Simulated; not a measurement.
# BH3 on Ge(100)-2x1, underside capped with H: molecular dynamics, part 3 of 3

The plan is to see how the atoms of the slab or sheet move when hot. The start is relaxed first. Runs: 230 steps of 0.5 fs under a Nosé-Hoover thermostat at 1200 K; 300 steps of 0.5 fs at constant energy, with velocities drawn for 2400 K. The slab cell is 2×2, and the adsorbate is set down on it by hand.

DFT PBE, plane waves, PAW, scalar-relativistic, no spin polarisation. Earlier steps stand in the parts before.

## Step 11: Frames from the trajectory

Positions (Å) and forces (eV/Å):

```xyz
32
Lattice="8.004 0.000 0.000 0.000 8.004 0.000 0.000 0.000 17.514" Properties=species:S:1:pos:R:3:forces:R:3 pbc="T T T" time_fs=50.0 T=1453 dE=2.4493
H     3.266    0.000    1.000   -0.514    0.262    0.064
H     0.736    0.000    1.000    0.553   -0.183    0.027
H     7.268    0.000    1.000   -0.510    0.007    0.008
H     4.739    0.000    1.000    0.590   -0.059   -0.167
H     3.266    4.002    1.000   -0.524   -0.160    0.002
H     0.736    4.002    1.000    0.517    0.016    0.124
H     7.268    4.002    1.000   -0.539   -0.140    0.100
H     4.739    4.002    1.000    0.534   -0.097    0.001
Ge    2.001    0.000    1.894   -0.360    1.621   -1.500
Ge    6.003    0.000    1.894   -0.300    0.553   -0.709
Ge    2.001    4.002    1.894    0.336    0.044    0.872
Ge    6.003    4.002    1.894   -0.154    0.539    0.354
Ge    2.006    1.805    3.554   -1.095    1.562   -0.666
Ge    5.845    1.972    3.295    0.181   -0.110   -0.218
Ge    2.251    6.221    3.224   -1.791   -2.794    0.644
Ge    5.893    6.101    3.303    1.080   -0.998   -0.422
Ge   -0.194    1.368    4.633    0.088    0.487    0.458
Ge    4.008    1.350    4.709   -0.293    0.323    0.991
Ge    0.030    6.225    4.427    0.394   -1.240   -0.421
Ge    4.013    5.936    4.752    0.535   -0.579    1.398
Ge   -0.114   -0.519    6.378    0.509    0.734    0.790
Ge    4.149   -0.420    6.668   -0.753    0.638   -0.379
Ge    0.519    3.767    5.871   -0.174   -0.134    0.279
Ge    4.322    3.734    6.144   -0.471   -0.012   -0.345
Ge    1.879   -0.795    7.869    0.575    0.199   -0.332
Ge    6.166    0.377    8.031   -0.494   -0.102   -0.407
Ge    2.422    2.570    7.261    0.038   -0.367   -0.495
Ge    6.325    2.530    6.697    0.328   -0.719   -1.839
B    -1.364    3.836    8.261    3.269    2.671   -0.779
H    -1.404    5.078    8.058    0.146   -1.066    0.164
H    -2.372    3.429    8.597   -1.330   -0.984    1.184
H    -0.204    3.403    8.383   -0.370    0.086    1.218
32
Lattice="8.004 0.000 0.000 0.000 8.004 0.000 0.000 0.000 17.514" Properties=species:S:1:pos:R:3:forces:R:3 pbc="T T T" time_fs=100.0 T=1234 dE=3.0152
H     3.266    0.000    1.000   -0.474    0.174    0.073
H     0.736    0.000    1.000    0.511    0.093    0.023
H     7.268    0.000    1.000   -0.517    0.077    0.040
H     4.739    0.000    1.000    0.574   -0.015   -0.228
H     3.266    4.002    1.000   -0.485   -0.130    0.052
H     0.736    4.002    1.000    0.551   -0.169   -0.059
H     7.268    4.002    1.000   -0.562   -0.317    0.079
H     4.739    4.002    1.000    0.514   -0.139    0.008
Ge    2.001    0.000    1.894   -0.159   -0.189    0.271
Ge    6.003    0.000    1.894   -0.610   -0.055   -0.892
Ge    2.001    4.002    1.894   -0.184   -2.821   -1.471
Ge    6.003    4.002    1.894    0.028   -0.844   -0.158
Ge    1.993    1.977    3.808    0.404    0.742   -1.031
Ge    5.873    1.893    3.351   -0.236    0.176    0.005
Ge    1.989    5.788    3.152    1.459    2.872    2.056
Ge    5.930    5.988    3.164   -0.543    0.303    0.693
Ge   -0.095    1.327    4.560   -1.316   -0.218    0.644
Ge    4.017    1.304    4.987   -0.056    1.317    0.095
Ge    0.015    6.349    4.160   -0.827   -0.062    1.549
Ge    3.996    5.600    4.843   -0.178    1.454   -0.258
Ge   -0.247   -0.510    6.386    1.081   -0.662   -0.279
Ge    3.869   -0.515    6.687   -0.709   -0.587   -0.501
Ge    0.588    3.803    5.519    0.761   -0.573    0.762
Ge    4.277    3.757    6.373    1.261   -1.062   -0.055
Ge    1.726   -1.365    7.983    0.285    0.604   -0.999
Ge    5.939    0.228    7.813   -0.365    0.289    0.378
Ge    2.378    2.689    7.334   -0.756   -0.594   -0.523
Ge    6.393    2.497    6.599    0.657    1.025    0.462
B    -0.464    3.933    8.366    0.967   -5.217    0.923
H    -0.629    5.040    8.455   -0.363    1.920   -0.027
H    -0.778    3.026    9.368    0.007    1.630   -1.643
H     0.780    3.348    8.286   -0.719    0.975    0.013
32
Lattice="8.004 0.000 0.000 0.000 8.004 0.000 0.000 0.000 17.514" Properties=species:S:1:pos:R:3:forces:R:3 pbc="T T T" time_fs=150.0 T=1333 dE=2.7611
H     3.266    0.000    1.000   -0.417    0.007   -0.220
H     0.736    0.000    1.000    0.357    0.125   -0.105
H     7.268    0.000    1.000   -0.451    0.035    0.060
H     4.739    0.000    1.000    0.536    0.033   -0.156
H     3.266    4.002    1.000   -0.489    0.007    0.014
H     0.736    4.002    1.000    0.498    0.039   -0.070
H     7.268    4.002    1.000   -0.484   -0.206    0.139
H     4.739    4.002    1.000    0.551   -0.175    0.084
Ge    2.001    0.000    1.894    0.082    0.153    0.863
Ge    6.003    0.000    1.894   -0.598   -0.269   -0.440
Ge    2.001    4.002    1.894   -0.267    0.238   -0.260
Ge    6.003    4.002    1.894    0.039   -1.032   -0.039
Ge    1.954    2.344    3.740    0.298   -1.583   -0.261
Ge    5.833    1.890    3.381   -0.729    0.293   -0.316
Ge    2.028    5.907    3.590   -0.633    0.187   -0.502
Ge    5.827    5.954    3.193   -0.393    0.824    0.501
Ge   -0.227    1.274    4.642    1.210    0.032   -0.022
Ge    4.019    1.557    5.332   -0.394   -0.840   -1.059
Ge   -0.156    6.421    4.308    0.401   -0.265   -0.357
Ge    3.967    5.592    4.952    0.896   -0.523    0.065
Ge   -0.099   -0.665    6.419   -1.102    0.006    1.363
Ge    3.429   -0.683    6.533    1.082    1.309   -0.156
Ge    0.839    3.672    5.397   -0.319    1.018    0.788
Ge    4.492    3.594    6.562   -0.336    1.342    0.103
Ge    1.626   -1.764    7.813    0.112    0.533    0.076
Ge    5.612    0.161    7.671    0.337    0.231   -0.114
Ge    2.210    2.592    7.215    0.397   -0.477    0.465
Ge    6.727    2.594    6.551   -0.241    0.066   -0.528
B     0.171    3.578    7.930   -0.010    2.604    1.408
H    -0.328    4.697    8.547   -0.067   -1.690   -1.321
H    -0.324    2.567    8.335    0.367   -0.720    0.984
H     1.248    4.058    8.621   -0.232   -1.303   -0.987
```

Reading of run 2. The temperature starts at 2400 K and averages 1365 K in the second half, where it ranges from 1151 to 1638 K. The total energy strays from its start by at most 0.14 meV/atom, 0.1 % of the mean kinetic energy, which is good for a step of 0.5 fs. Bonds change: the first event comes at 59.0 fs (Ge25–Ge27 breaks). By the end 2 of 20 atoms (1 Ge, 1 H) stand more than 1.67 Å from where they began, which a hop, a wide rattle in a roomy site or the turn of a group can give.

## Step 12: What came out

What follows sums up all 3 parts.

```
                                     quantity                                    value
                      relaxation of the start                 11 moves, 3.520 eV lower
                                run 1: length                      230 steps of 0.5 fs
      run 1: temperature, first and last step                           1200 and 701 K
              run 1: temperature, second half            mean 620 K, from 464 to 795 K
         run 1: potential energy, second half  +62 meV/atom from this run's first step
run 1: largest change of the conserved energy                            0.08 meV/atom
 run 1: mean square displacement, second half            H 0.404, B 0.302, Ge 0.084 Å²
                                run 2: length                      300 steps of 0.5 fs
      run 2: temperature, first and last step                          2400 and 1333 K
              run 2: temperature, second half         mean 1365 K, from 1151 to 1638 K
         run 2: potential energy, second half  +84 meV/atom from this run's first step
    run 2: largest change of the total energy                            0.14 meV/atom
 run 2: mean square displacement, second half              H 1.8, B 0.628, Ge 0.419 Å²
```

In words: Mean temperatures of the second halves: 620 K, 1365 K. Bonds changed in run 2. In the last run: by the end 2 of 20 atoms (1 Ge, 1 H) stand more than 1.67 Å from where they began, which a hop, a wide rattle in a roomy site or the turn of a group can give. Averages from a run of 150 fs with 32 atoms are rough. The nuclei move classically, without zero-point motion, which matters most for hydrogen. Accuracy level and mesh were kept low to afford the steps.

Wall time of the runs with 32 atoms in the input: PBE relaxation, 94 s; PBE dynamics run (2 runs), 15 to 25 min each. They ran on 2 threads of Arm Neoverse V2. Launch command: `dft run input.yaml --threads 2 --pin off --max-ram 5120MiB --backend cpu --events-out ev --progress --plain --runs-dir out`. Each time covers all that its run computed. The hosts were shared, and the program was a development build.
